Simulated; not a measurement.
# TiSi: one candidate of a structure search

Aim: relax a trial structure of TiSi and see where it ends.

Computed with an electronic-structure code (DFT PBE, scalar-relativistic, plane waves, PAW, unless a step's input says otherwise).

### Step 1. Starting point

It takes space group P4/mmm (No. 123, tetragonal). The conventional cell has a = 4.043 Å, b = 4.043 Å, c = 6.083 Å, α = 90.00°, β = 90.00°, γ = 90.00°. Around Ti (site symmetry 4mm) lie 1 Ti at 1.69 Å and 4 Si at 2.43 Å. Ti (site symmetry 4/mmm) is surrounded by 2 Ti at 1.69 Å. Si (site symmetry mmm) is surrounded by 2 Si at 2.02 Å and 4 Ti at 2.43 Å. Si (site symmetry 4/mmm) has 4 Si at 2.02 Å in its first shell of neighbours.

As a file:

```xyz
6
Lattice="4.0426 0.0000 0.0000 0.0000 4.0426 0.0000 0.0000 0.0000 6.0830" Properties=species:S:1:pos:R:3 pbc="T T T"
Ti    2.0213    2.0213    4.7314
Ti    2.0213    2.0213    1.3517
Ti    2.0213    2.0213    3.0415
Si    0.0000    2.0213    0.0000
Si    2.0213    0.0000    0.0000
Si    0.0000    0.0000    0.0000
```

The cell is invented: random cell by space group and Wyckoff sites (P4/mmm, No. 123). The dimensions are guesses.

### Step 2. The guess as it stands, on a coarse mesh

File input.yaml:

```yaml
crystal:
  lattice:
    - [4.04261523, 0.0, 0.0]
    - [0.0, 4.04261523, 0.0]
    - [0.0, 0.0, 6.08302342]
  atoms:
    - { symbol: Ti, position: [0.5, 0.5, 0.7777991] }
    - { symbol: Ti, position: [0.5, 0.5, 0.2222009] }
    - { symbol: Ti, position: [0.5, 0.5, 0.5] }
    - { symbol: Si, position: [0.0, 0.5, 0.0] }
    - { symbol: Si, position: [0.5, 0.0, 0.0] }
    - { symbol: Si, position: [0.0, 0.0, 0.0] }
basis:
  ecutwfc: 420
kpoints:
  mp_grid: { grid: [4, 4, 4] }
hamiltonian:
  xc: pbe
scf:
  occupations: { method: gaussian, width: 0.1 }
  lower_state_search: "off"
output:
  forces: true
  stress: true
  eigenvalues: true
```

Started as:

```
> dft run input.yaml --threads 1 --pin off --max-ram 2560MiB --backend cpu --events-out ev --progress --plain --runs-dir out
```

What it wrote, cut to the lines that bear on the results:

```text
Warning: RAYON_NUM_THREADS=1 ignored (pool sized by the plan → 1); use --threads N
[...]
Pseudopotentials: kind: paw
Pseudopotential: Ti, paw, valence charge 12, recommended cutoff 420 eV (normal), Ti.paw
Pseudopotential: Si, paw, valence charge 4, recommended cutoff 420 eV (normal), Si.paw
Functional definition: PBE
[...]
Crystal: 6 atoms, lattice volume = 99.413 Å³
Basis set: ecut = 420 eV, 1957 PW (Γ), exchange–correlation on 60×60×90 points (8 copies of the dense FFT grid, shifted against one another)
Bands: 30, of which v1, the nominal top of the filled ones, is band 24 counted from 1 (23 counted from 0)
Symmetry: 16 space group operations
Space group: P4/mmm (ITA 123), of the structure as read, at distance tolerance 4.6e-5 Å
[...]
SCF converged after 10 iterations
Free energy (F): -9391.799147 eV
[...]
E sigma→0 (E₀):  -9391.788781 eV
Entropy (-TS):   -0.020731 eV (-3.455 meV/atom)
Fermi energy:    10.850094 eV
[...]
--- Forces (eV/Å), atoms counted from 1 ---
  atom   1  Ti     0.00000000     0.00000000     8.67048657
  atom   2  Ti     0.00000000     0.00000000    -8.67048657
  atom   3  Ti     0.00000000     0.00000000     0.00000000
  atom   4  Si     0.00000000     0.00000000     0.00000000
  atom   5  Si    -0.00000000    -0.00000000     0.00000000
  atom   6  Si    -0.00000000    -0.00000000     0.00000000
[...]
--- Stress (GPa, compression-positive) ---
       46.507954       0.000000       0.000000
        0.000000      46.507954       0.000000
        0.000000       0.000000      78.870239
  P = ⅓ Tr σ = 57.2954 GPa (572.954 kbar)
--- Band table (eV; the first three rows and the last of 18) ---
[...]
```

Wall time 8.2 s (1 thread of AMD EPYC (Zen 3), shared host); peak memory 0.39 GiB.

From the probe: pressure 57.3 GPa, largest force 8.67 eV/Å, gap on this mesh none (metal). A cheap, loose relaxation comes first.

### Step 3. Coarse relaxation

input.yaml: that of step 2 with these lines changed.

```diff
@@ -25 +25,6 @@
   eigenvalues: true
+relax:
+  adjacent_minimum: "off"
+  f_tol: 0.04
+  max_steps: 70
+  cell: { stress_tol: 0.4 }
```

Started as:

```
> dft run input.yaml --threads 1 --pin off --max-ram 2560MiB --backend cpu --events-out ev --progress --plain --runs-dir out
```

What it wrote:

```text
Warning: RAYON_NUM_THREADS=1 ignored (pool sized by the plan → 1); use --threads N
Engine: dft, x86_64-unknown-linux-gnu
[... 4 set-up lines as earlier in the session ...]
  parameter kappa = 0.804
  parameter beta = 0.06672455060314922
  exchange = pbe_x(kappa = kappa, mu = beta*pi^2/3)
  correlation = pbe_c(beta = beta)
Crystal: 6 atoms, lattice volume = 99.413 Å³
Basis set: ecut = 420 eV, 1957 PW (Γ), exchange–correlation on 60×60×90 points (8 copies of the dense FFT grid, shifted against one another)
Bands: 30, of which v1, the nominal top of the filled ones, is band 24 counted from 1 (23 counted from 0)
[... 2 set-up lines as earlier in the session ...]
k-points: 18 of 64
Non-local potential: Ti, projectors of the file, l = 0: 3, l = 1: 2, l = 2: 3, l = 3: 1
Non-local potential: Si, projectors of the file, l = 0: 2, l = 1: 2, l = 2: 2
PAW form: soft (Blöchl's): semilocal exchange-correlation on the pseudo side does not see the compensation charge
PAW one-centre angular grid: Ti, 590 points (default); XC on 64 Gauss nodes
PAW one-centre angular grid: Si, 110 points (default); XC on 64 Gauss nodes
Initial density: superposition of atomic densities (neutral atoms: chi_scale 0, normalization atom), corrected by the library's trained network
Initial wavefunctions: pseudopotential atomic-orbital guess
Functional: x = pbe(κ = 0.804, μ = 0.2195149727645171), c = pbe(β = 0.06672455060314922)
SCF iter   1: F=—  HF=-9393.507864 eV  |F-HF|=—  |Δ(HF+E_count)|=         —  Δρ=6.10e-2  dr2=1.35e1  ethr=1.77e-3  ⟨swp⟩=7.4  Hψ=2797  notcnv=0
preconditioner: auto → Kerker (q_TF=auto, 2.417 Å⁻¹)  [metal: Δε(μ)=0.017 eV  Ē_g=6.055 eV  σ=0.100 eV  W_gap=0.10  n_scr=20 (ndim 8)  ℏωp=18.2 eV  f_vac=0.000  D(μ)=5.75/eV (n_scr^D=50)]
SCF iter   2: F=—  HF=-9392.251544 eV  |F-HF|=—  |Δ(HF+E_count)|=    1.26e0  Δρ=2.91e-2  dr2=3.58e0  ethr=1.77e-3  ⟨swp⟩=3.3  Hψ=1047  notcnv=0  defer=20
SCF iter   3: F=—  HF=-9391.807303 eV  |F-HF|=—  |Δ(HF+E_count)|=   4.44e-1  Δρ=6.77e-3  dr2=7.91e-2  ethr=1.77e-3  ⟨swp⟩=3.2  Hψ=944  notcnv=0  defer=19
SCF iter   4: F=—  HF=-9391.800103 eV  |F-HF|=—  |Δ(HF+E_count)|=   7.20e-3  Δρ=3.46e-3  dr2=1.92e-2  ethr=1.65e-4  ⟨swp⟩=2.3  Hψ=870  notcnv=0  defer=15
SCF iter   5: F=—  HF=-9391.799653 eV  |F-HF|=—  |Δ(HF+E_count)|=   4.49e-4  Δρ=1.74e-3  dr2=9.07e-3  ethr=3.99e-5  ⟨swp⟩=2.0  Hψ=703  notcnv=0  defer=15
SCF iter   6: F=—  HF=-9391.799215 eV  |F-HF|=—  |Δ(HF+E_count)|=   4.38e-4  Δρ=5.02e-4  dr2=6.63e-4  ethr=1.89e-5  ⟨swp⟩=2.0  Hψ=616  notcnv=0  defer=15
SCF iter   7: F=—  HF=-9391.799356 eV  |F-HF|=—  |Δ(HF+E_count)|=   1.41e-4  Δρ=2.22e-4  dr2=9.84e-5  ethr=1.38e-6  ⟨swp⟩=2.0  Hψ=685  notcnv=0  defer=15
SCF iter   8: F=—  HF=-9391.799144 eV  |F-HF|=—  |Δ(HF+E_count)|=   2.12e-4  Δρ=5.96e-5  dr2=6.41e-6  ethr=2.05e-7  ⟨swp⟩=2.0  Hψ=671  notcnv=0  defer=15
SCF iter   9: F=—  HF=-9391.799147 eV  |F-HF|=—  |Δ(HF+E_count)|=   2.23e-6  Δρ=2.14e-5  dr2=6.57e-7  ethr=1.34e-8  ⟨swp⟩=2.0  Hψ=692  notcnv=0  defer=15
SCF iter  10: F=-9391.799147 eV  HF=-9391.799147 eV  |F-HF|=7.34e-9  |Δ(HF+E_count)|=   2.14e-7  Δρ=6.55e-6  dr2=4.79e-8  ethr=2.08e-10  ⟨swp⟩=10.4  Hψ=2657  notcnv=0
SCF 1 converged in 10 iterations: F = -9391.799147 eV  dr2 = 4.79e-8
relax step   1: F+E_penalty+E_count = -9391.79914692 eV  Δ(F+E_penalty+E_count) = +0.000e0 eV  max|allowed force component| = 8.670e0 eV/Å  Δτ_max = 0.0000 Å  P = +57.295 GPa  Ω = 99.413 Å³  (10 SCF iters, dr2 threshold 1.00e-7 eV, accepted)
Crystal: 6 atoms, lattice volume = 114.467 Å³
Basis set: ecut = 420 eV, 2221 PW (Γ), exchange–correlation on 60×60×90 points (8 copies of the dense FFT grid, shifted against one another)
Initial density: handed on by an earlier stage of this run
Initial wavefunctions: those handed on with the density
SCF iter   1: F=—  HF=-9397.266942 eV  |F-HF|=—  |Δ(HF+E_count)|=         —  Δρ=5.12e-2  dr2=7.41e0  ethr=3.10e-3  ⟨swp⟩=7.9  Hψ=2392  notcnv=0
preconditioner: auto → LDOS  [metal: Δε(μ)=0.093 eV  Ē_g=5.227 eV  σ=0.100 eV  W_gap=0.46  n_scr=28 (ndim 8)  ℏωp=17.0 eV  f_vac=0.061  D(μ)=2.47/eV (n_scr^D=16)  β→1.0]
SCF iter   2: F=—  HF=-9398.020315 eV  |F-HF|=—  |Δ(HF+E_count)|=   7.53e-1  Δρ=9.90e-2  dr2=2.78e1  ethr=3.10e-3  ⟨swp⟩=4.2  Hψ=1613  notcnv=0  defer=14  recentre
SCF iter   3: F=—  HF=-9396.413845 eV  |F-HF|=—  |Δ(HF+E_count)|=    1.61e0  Δρ=2.10e-2  dr2=1.23e0  ethr=3.10e-3  ⟨swp⟩=3.6  Hψ=1368  notcnv=0  defer=6
SCF iter   4: F=—  HF=-9396.277791 eV  |F-HF|=—  |Δ(HF+E_count)|=   1.36e-1  Δρ=4.19e-3  dr2=3.81e-2  ethr=2.56e-3  ⟨swp⟩=2.3  Hψ=857  notcnv=0  defer=10
SCF iter   5: F=—  HF=-9396.275570 eV  |F-HF|=—  |Δ(HF+E_count)|=   2.22e-3  Δρ=2.13e-3  dr2=1.29e-2  ethr=7.93e-5  ⟨swp⟩=3.0  Hψ=1035  notcnv=0  defer=14
SCF iter   6: F=—  HF=-9396.274768 eV  |F-HF|=—  |Δ(HF+E_count)|=   8.02e-4  Δρ=1.55e-3  dr2=6.52e-3  ethr=2.69e-5  ⟨swp⟩=1.3  Hψ=549  notcnv=0  defer=14
SCF iter   7: F=—  HF=-9396.274380 eV  |F-HF|=—  |Δ(HF+E_count)|=   3.88e-4  Δρ=5.44e-4  dr2=7.51e-4  ethr=1.36e-5  ⟨swp⟩=1.9  Hψ=563  notcnv=0  defer=14
SCF iter   8: F=—  HF=-9396.274321 eV  |F-HF|=—  |Δ(HF+E_count)|=   5.89e-5  Δρ=2.26e-4  dr2=1.06e-4  ethr=1.57e-6  ⟨swp⟩=1.7  Hψ=543  notcnv=0  defer=14
SCF iter   9: F=—  HF=-9396.273925 eV  |F-HF|=—  |Δ(HF+E_count)|=   3.96e-4  Δρ=4.79e-5  dr2=4.59e-6  ethr=2.20e-7  ⟨swp⟩=2.0  Hψ=634  notcnv=0  defer=14
SCF iter  10: F=-9396.273924 eV  HF=-9396.273925 eV  |F-HF|=3.26e-7  |Δ(HF+E_count)|=   3.11e-7  Δρ=1.43e-5  dr2=3.57e-7  ethr=1.25e-9  ⟨swp⟩=8.2  Hψ=2836  notcnv=0
SCF 2 converged in 10 iterations: F = -9396.273924 eV  dr2 = 3.57e-7
relax step   2: F+E_penalty+E_count = -9396.27392419 eV  Δ(F+E_penalty+E_count) = -4.475e0 eV  max|allowed force component| = 3.239e0 eV/Å  Δτ_max = 0.0641 Å  P = +26.908 GPa  Ω = 114.467 Å³  energy of the carried Pulay correction = -6.078e-3 eV  (10 SCF iters, dr2 threshold 6.00e-7 eV, accepted)
Crystal: 6 atoms, lattice volume = 128.797 Å³
Basis set: ecut = 420 eV, 2541 PW (Γ), exchange–correlation on 60×60×90 points (8 copies of the dense FFT grid, shifted against one another)
SCF iter   1: F=—  HF=-9398.512525 eV  |F-HF|=—  |Δ(HF+E_count)|=         —  Δρ=3.07e-2  dr2=2.94e0  ethr=3.10e-3  ⟨swp⟩=8.2  Hψ=2421  notcnv=0
preconditioner: auto → LDOS  [metal: Δε(μ)=0.016 eV  Ē_g=4.676 eV  σ=0.100 eV  W_gap=0.09  n_scr=28 (ndim 8)  ℏωp=16.0 eV  f_vac=0.067  D(μ)=5.24/eV (n_scr^D=36)  β→1.0]
SCF iter   2: F=—  HF=-9398.383703 eV  |F-HF|=—  |Δ(HF+E_count)|=   1.29e-1  Δρ=3.53e-2  dr2=2.47e0  ethr=3.10e-3  ⟨swp⟩=3.3  Hψ=1244  notcnv=0  defer=10
SCF iter   3: F=—  HF=-9398.166175 eV  |F-HF|=—  |Δ(HF+E_count)|=   2.18e-1  Δρ=3.99e-3  dr2=1.80e-2  ethr=3.10e-3  ⟨swp⟩=2.9  Hψ=829  notcnv=0  defer=9
SCF iter   4: F=—  HF=-9398.170799 eV  |F-HF|=—  |Δ(HF+E_count)|=   4.62e-3  Δρ=1.68e-3  dr2=7.36e-3  ethr=3.75e-5  ⟨swp⟩=2.4  Hψ=1032  notcnv=0  defer=9
SCF iter   5: F=—  HF=-9398.170632 eV  |F-HF|=—  |Δ(HF+E_count)|=   1.67e-4  Δρ=8.48e-4  dr2=2.04e-3  ethr=1.53e-5  ⟨swp⟩=2.2  Hψ=700  notcnv=0  defer=9
SCF iter   6: F=—  HF=-9398.170697 eV  |F-HF|=—  |Δ(HF+E_count)|=   6.54e-5  Δρ=1.94e-4  dr2=7.07e-5  ethr=4.26e-6  ⟨swp⟩=2.2  Hψ=677  notcnv=0  defer=9
SCF iter   7: F=—  HF=-9398.171016 eV  |F-HF|=—  |Δ(HF+E_count)|=   3.18e-4  Δρ=8.74e-5  dr2=9.87e-6  ethr=1.47e-7  ⟨swp⟩=2.0  Hψ=916  notcnv=0  defer=9
SCF iter   8: F=—  HF=-9398.171019 eV  |F-HF|=—  |Δ(HF+E_count)|=   3.69e-6  Δρ=2.30e-5  dr2=1.03e-6  ethr=2.06e-8  ⟨swp⟩=2.0  Hψ=911  notcnv=0  defer=9
SCF iter   9: F=-9398.171020 eV  HF=-9398.171020 eV  |F-HF|=3.08e-8  |Δ(HF+E_count)|=   4.66e-7  Δρ=6.27e-6  dr2=6.12e-8  ethr=1.25e-9  ⟨swp⟩=8.1  Hψ=2328  notcnv=0
SCF 3 converged in 9 iterations: F = -9398.171020 eV  dr2 = 6.12e-8
relax step   3: F+E_penalty+E_count = -9398.17101969 eV  Δ(F+E_penalty+E_count) = -1.897e0 eV  max|allowed force component| = 2.221e0 eV/Å  Δτ_max = 0.0463 Å  P = +12.120 GPa  Ω = 128.797 Å³  energy of the carried Pulay correction = -1.112e-2 eV  (9 SCF iters, dr2 threshold 6.00e-7 eV, accepted)
[... from here on, the SCF cycles and remarks between the steps are left out ...]
relax step   4: F+E_penalty+E_count = -9399.12219158 eV  Δ(F+E_penalty+E_count) = -9.512e-1 eV  max|allowed force component| = 1.551e0 eV/Å  Δτ_max = 0.0812 Å  P = +4.151 GPa  Ω = 142.307 Å³  energy of the carried Pulay correction = -1.534e-2 eV  (8 SCF iters, dr2 threshold 6.00e-7 eV, accepted)
relax step   5: F+E_penalty+E_count = -9399.40880942 eV  Δ(F+E_penalty+E_count) = -2.866e-1 eV  max|allowed force component| = 8.756e-1 eV/Å  Δτ_max = 0.1745 Å  P = -0.519 GPa  Ω = 156.637 Å³  energy of the carried Pulay correction = -1.935e-2 eV  (9 SCF iters, dr2 threshold 6.00e-7 eV, accepted)
relax step   6: F+E_penalty+E_count = -9399.48500265 eV  Δ(F+E_penalty+E_count) = -7.619e-2 eV  max|allowed force component| = 1.209e-1 eV/Å  Δτ_max = 0.0533 Å  P = -0.338 GPa  Ω = 154.688 Å³  energy of the carried Pulay correction = -1.883e-2 eV  (8 SCF iters, dr2 threshold 6.00e-7 eV, accepted)
relax step   7: F+E_penalty+E_count = -9399.48661400 eV  Δ(F+E_penalty+E_count) = -1.611e-3 eV  max|allowed force component| = 7.534e-2 eV/Å  Δτ_max = 0.0176 Å  P = +0.458 GPa  Ω = 152.269 Å³  energy of the carried Pulay correction = -1.818e-2 eV  (7 SCF iters, dr2 threshold 6.00e-7 eV, accepted)
relax step   8: F+E_penalty+E_count = -9399.49057280 eV  Δ(F+E_penalty+E_count) = -3.959e-3 eV  max|allowed force component| = 3.207e-3 eV/Å  Δτ_max = 0.0074 Å  P = +0.016 GPa  Ω = 153.497 Å³  energy of the carried Pulay correction = -1.851e-2 eV  (6 SCF iters, dr2 threshold 6.00e-7 eV, accepted)
relax step   9: F+E_penalty+E_count = -9399.69559315 eV  Δ(F+E_penalty+E_count) = -2.050e-1 eV  max|allowed force component| = 2.208e-2 eV/Å  Δτ_max = 0.0000 Å  P = +2.111 GPa  Ω = 153.497 Å³  stress off target by 2.16e0 GPa  SCF on the basis re-selected at this cell (its energy is not comparable with the rows above)  (8 SCF iters)
relax step  10: F+E_penalty+E_count = -9399.73414280 eV  Δ(F+E_penalty+E_count) = -3.855e-2 eV  max|allowed force component| = 6.831e-3 eV/Å  Δτ_max = 0.0108 Å  P = +0.665 GPa  Ω = 158.112 Å³  energy of the carried Pulay correction = -6.134e-4 eV  (7 SCF iters, dr2 threshold 6.00e-7 eV, accepted)
relax step  11: F+E_penalty+E_count = -9399.73872606 eV  Δ(F+E_penalty+E_count) = -4.583e-3 eV  max|allowed force component| = 9.381e-3 eV/Å  Δτ_max = 0.0055 Å  P = +0.003 GPa  Ω = 160.497 Å³  energy of the carried Pulay correction = -1.023e-3 eV  (7 SCF iters, dr2 threshold 6.00e-7 eV, accepted)
iter 1 solved again at ethr=2.94e-6 eV; its pass at ethr=3.10e-3 eV (dr2=1.41e-3 eV) is discarded
SCF iter   1: F=—  HF=-9399.737432 eV  |F-HF|=—  |Δ(HF+E_count)|=         —  Δρ=1.73e-4  dr2=4.29e-6  ethr=2.94e-6  ⟨swp⟩=3.4  Hψ=3807  notcnv=0
eigensolver tolerance schedule: the retry pair's looser diagonalisation over-reported the residual by 328.12 of it (diagonalisation noise at 0.45 of the residual, at the tolerance the schedule requests for it); recorded, not acted on — ethr = c·dr2/N_el stays at c = 1.0e-1
preconditioner: auto → LDOS  [metal: Δε(μ)=0.046 eV  Ē_g=3.958 eV  σ=0.100 eV  W_gap=0.25  n_scr=36 (ndim 8)  ℏωp=14.4 eV  f_vac=0.080  D(μ)=6.75/eV (n_scr^D=50)  β→1.0]
SCF iter   2: F=—  HF=-9399.739554 eV  |F-HF|=—  |Δ(HF+E_count)|=   2.12e-3  Δρ=1.94e-5  dr2=1.69e-6  ethr=8.93e-9  ⟨swp⟩=3.2  Hψ=997  notcnv=0
SCF iter   3: F=—  HF=-9399.739553 eV  |F-HF|=—  |Δ(HF+E_count)|=   1.29e-6  Δρ=1.10e-5  dr2=3.62e-7  ethr=3.53e-9  ⟨swp⟩=2.0  Hψ=679  notcnv=0
SCF iter   4: F=—  HF=-9399.739554 eV  |F-HF|=—  |Δ(HF+E_count)|=   1.88e-6  Δρ=8.20e-6  dr2=1.55e-7  ethr=7.55e-10  ⟨swp⟩=2.0  Hψ=677  notcnv=0
SCF iter   5: F=—  HF=-9399.739555 eV  |F-HF|=—  |Δ(HF+E_count)|=   1.31e-7  Δρ=2.43e-6  dr2=5.37e-9  ethr=3.24e-10  ⟨swp⟩=2.0  Hψ=687  notcnv=0
SCF iter   6: F=—  HF=-9399.739555 eV  |F-HF|=—  |Δ(HF+E_count)|=   6.82e-9  Δρ=1.65e-6  dr2=8.50e-9  ethr=8.00e-12  ⟨swp⟩=6.2  Hψ=2043  notcnv=0
SCF iter   7: F=-9399.739555 eV  HF=-9399.739555 eV  |F-HF|=1.84e-10  |Δ(HF+E_count)|=  1.69e-10  Δρ=5.40e-7  dr2=2.22e-10  ethr=8.00e-12  ⟨swp⟩=2.7  Hψ=1919  notcnv=0
SCF 12 converged in 7 iterations: F = -9399.739555 eV  dr2 = 2.22e-10
relax step  12: F+E_penalty+E_count = -9399.73955463 eV  Δ(F+E_penalty+E_count) = -8.286e-4 eV  max|allowed force component| = 8.923e-3 eV/Å  Δτ_max = 0.0000 Å  P = -0.004 GPa  Ω = 160.497 Å³  stress off target by 3.93e-2 GPa  SCF on the basis re-selected at this cell (its energy is not comparable with the rows above)  (7 SCF iters)
basis re-selected at this cell: Δ(F+E_penalty+E_count) = -8.286e-4 eV, ΔP = -0.008 GPa vs the last step (what re-selecting the basis moved, of the pressure what is left beyond the Pulay correction that the steps carried, after the strain that the cell walked since its last selection, with what the two solves' SCF thresholds leave and, on support functions, any second-order correction that the steps lacked; it is no measure of the basis error at this ecutwfc). This SCF's stress stands 3.93e-2 GPa from its target on what of the cell is left free (relax.cell.stress_tol is 4.00e-1 GPa) and its largest allowed force component is 8.92e-3 eV/Å (relax.f_tol is 4.00e-2 eV/Å): within both
SCF converged after 7 iterations
Free energy (F): -9399.739555 eV
Harris-Foulkes:  -9399.739555 eV  (|F-HF|=1.84e-10)
Internal energy: -9399.705792 eV  (E = F + TS)
E sigma→0 (E₀):  -9399.722674 eV
Entropy (-TS):   -0.033762 eV (-5.627 meV/atom)
Fermi energy:    5.646174 eV
--- Per-component energies (eV) ---
  E_band       = -740.707716
  E_kinetic    = 940.318471
  E_local      = -4933.949985  (includes V_loc(G=0)·N_el)
  E_nonlocal   = 112.364034
  E_hartree    = 2084.324740
  E_xc         = -454.278796
  E_vxc        = -500.881668  (∫ρ·V_xc dr)
  E_paw        = -4685.191851  (= ΣΔE_a)
  E_vpaw       = -527.208337  (= ΣTr[D̂ρ^β])
  E_aug_tail   = 0.000357  (compensation charges beyond the density's cutoff)
  E_ewald      = -2463.292762
  E_smearing   = -0.033762  (= −TS)
  E_closure    = 0.000000  (closes the sum)
  Σ components = -9399.739555   (vs F -9399.739555, Δ=0.00e0)
--- Forces (eV/Å), atoms counted from 1 ---
  atom   1  Ti     0.00000000     0.00000000     0.00892336
  atom   2  Ti     0.00000000     0.00000000    -0.00892336
  atom   3  Ti     0.00000000     0.00000000     0.00000000
  atom   4  Si     0.00000000    -0.00000000     0.00000000
  atom   5  Si    -0.00000000     0.00000000     0.00000000
  atom   6  Si     0.00000000    -0.00000000     0.00000000
  max |Σ_I F_I| component: 4.26e-29 eV/Å
--- Stress (GPa, compression-positive) ---
       -0.026329       0.000000       0.000000
        0.000000      -0.026329       0.000000
        0.000000       0.000000       0.039264
  P = ⅓ Tr σ = -0.0045 GPa (-0.045 kbar)
--- Band table (eV; the first three rows and the last of 18) ---
  k-point 0: bands = ["-51.3638", "-50.9518", "-50.8555", "-27.8906", "-27.8906", "-27.7336", "-27.6234", "-27.3399", "-27.3399", "-27.2385", "-27.2385", "-26.1855", "-5.3688", "-0.5690", "0.8413", "0.8413", "1.9055", "2.4490", "4.1090", "4.4923", "4.6428", "4.6577", "4.6577", "5.3195", "5.3195", "5.4922", "5.9728", "6.6364", "7.1100", "7.8797"]
  k-point 1: bands = ["-51.3573", "-50.9823", "-50.8314", "-28.0191", "-27.8891", "-27.8891", "-27.3497", "-27.3497", "-27.2302", "-27.2302", "-27.2018", "-26.3244", "-5.3649", "-0.5656", "0.8407", "0.8407", "1.7109", "2.5991", "4.3804", "4.4395", "4.4395", "4.5275", "4.8931", "5.5453", "5.7345", "5.7345", "6.1662", "6.4412", "6.8310", "7.2612"]
  k-point 2: bands = ["-51.3504", "-51.0062", "-50.8143", "-28.1391", "-27.8877", "-27.8877", "-27.3583", "-27.3583", "-27.2230", "-27.2230", "-26.7707", "-26.6381", "-5.3609", "-0.5621", "0.8402", "0.8402", "1.5712", "2.7018", "4.3059", "4.3059", "4.4317", "4.8662", "5.4976", "5.6133", "5.8869", "6.1738", "6.1738", "6.2788", "6.3511", "7.2247"]
  k-point 17: bands = ["-51.3504", "-51.0060", "-50.8143", "-28.1385", "-27.8886", "-27.8886", "-27.3611", "-27.3611", "-27.2241", "-27.2241", "-26.7707", "-26.6377", "-3.2393", "-2.5860", "-2.5860", "1.2850", "4.2318", "4.4404", "4.4404", "4.4410", "4.4410", "4.9223", "5.0632", "5.7034", "6.1200", "6.2876", "6.3293", "6.6262", "7.0716", "7.0716"]
--- Relaxed structure (10 steps of the walk, 10 accepted, 2 SCFs on fresh bases) ---
  F+E_penalty+E_count = -9399.73955463 eV   max|allowed force component| = 8.923e-3 eV/Å   (the final SCF, on the basis selected at the relaxed cell)
  cell:  # Å, volume = 160.4965 Å³
    - [4.757499607043266, -1.1659800549623275e-33, 0.0]
    - [-1.1659800549623275e-33, 4.757499607043266, 0.0]
    - [0.0, 0.0, 7.0910093383747705]
  atoms:
    - { symbol: Ti, position: [0.5, 0.5, 0.8302208254295864] }
    - { symbol: Ti, position: [0.5, 0.5, 0.16977917457041347] }
    - { symbol: Ti, position: [0.5, 0.5, 0.5] }
    - { symbol: Si, position: [5.998509235953987e-35, 0.5, -1.425872757840547e-19] }
    - { symbol: Si, position: [0.5, -6.74599668469489e-35, -1.425872757840547e-19] }
    - { symbol: Si, position: [1.8671678180167014e-35, -1.2747607528319998e-35, -1.425872757840547e-19] }
```

It took 1.7 min on 1 thread of AMD EPYC (Zen 3), shared host; peak memory 0.44 GiB.

Relaxation path:

```
step  energy from step 1 (eV/cell)  largest force component (eV/Å)  pressure (GPa)  volume (Å³)
   1                        0.0000                          8.6705           57.30        99.41
   2                       -4.4748                          3.2392           26.91       114.47
   3                       -6.3719                          2.2211           12.12       128.80
   4                       -7.3230                          1.5515            4.15       142.31
   5                       -7.6097                          0.8756           -0.52       156.64
   6                       -7.6859                          0.1209           -0.34       154.69
   7                       -7.6875                          0.0753            0.46       152.27
   8                       -7.6914                          0.0032            0.02       153.50
   9                       -7.8964                          0.0221            2.11       153.50
  10                       -7.9350                          0.0068            0.67       158.11
  11                       -7.9396                          0.0094            0.00       160.50
  12                       -7.9404                          0.0089            0.00       160.50
```

Step 1 is the start. Steps 9, 12 each repeat the geometry before them on a plane-wave basis chosen anew, so the energy can jump there without any move.

|  | before | after | change |
| --- | --- | --- | --- |
| a (Å) | 4.043 | 4.757 | +17.7 % |
| b (Å) | 4.043 | 4.757 | +17.7 % |
| c (Å) | 6.083 | 7.091 | +16.6 % |
| volume (Å³/atom) | 16.57 | 26.75 | +61.4 % |
| shortest distance (Å) | 1.690 | 2.342 | +38.6 % |
| space group (0.01 Å) | P4/mmm | P4/mmm | same |

The run keeps the 16 symmetry operations of the start, so it could not have lowered the symmetry.

(Part 1 of 2 ends here.)
